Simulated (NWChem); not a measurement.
tert-butanol (C₄H₁₀O); SMILES CC(C)(C)O

```xyz
15

C      0.4244    -0.7393    -1.2577
C     -0.0159     0.0094     0.0000
C      0.4244    -0.7393     1.2577
C      0.5301     1.4305     0.0000
O     -1.4286     0.1522     0.0000
H      1.5206    -0.8189    -1.3228
H      0.0566    -0.2192    -2.1547
H      0.0155    -1.7637    -1.2649
H      0.0566    -0.2192     2.1547
H      1.5206    -0.8189     1.3228
H      0.0155    -1.7637     1.2649
H      1.6300     1.4343     0.0000
H      0.1747     1.9709    -0.8898
H      0.1747     1.9709     0.8898
H     -1.8114    -0.7321     0.0000
```
Atoms are numbered in this order, from 1.

All runs: NWChem. Coordinates come from a PBE0/def2-SVP optimisation. Level: PBE0/def2-SVP with SMD (1 M gas to 1 M solution), gas-phase geometry.

```csv
solvent,dielectric constant,solvation free energy (kcal/mol),cavity-dispersion-structure term (kcal/mol),dipole in solution (D)
water,78.4,-3.5,3.2,2.15
1-octanol,9.86,___,-0.1,___
cyclohexane,2.02,-3.3,-1.8,1.67
ethanol,24.9,-6.3,-0.3,2.08
anisole,4.22,-3.9,-1.5,1.78
"N,N-dimethylformamide",37.2,-4.0,-1.0,1.89
methanol,32.6,-6.5,0.1,2.13
```

Task: What belongs in the gaps?

Result: 
- 1-octanol, solvation free energy (kcal/mol): -5.6
- 1-octanol, dipole in solution (D): 2.03
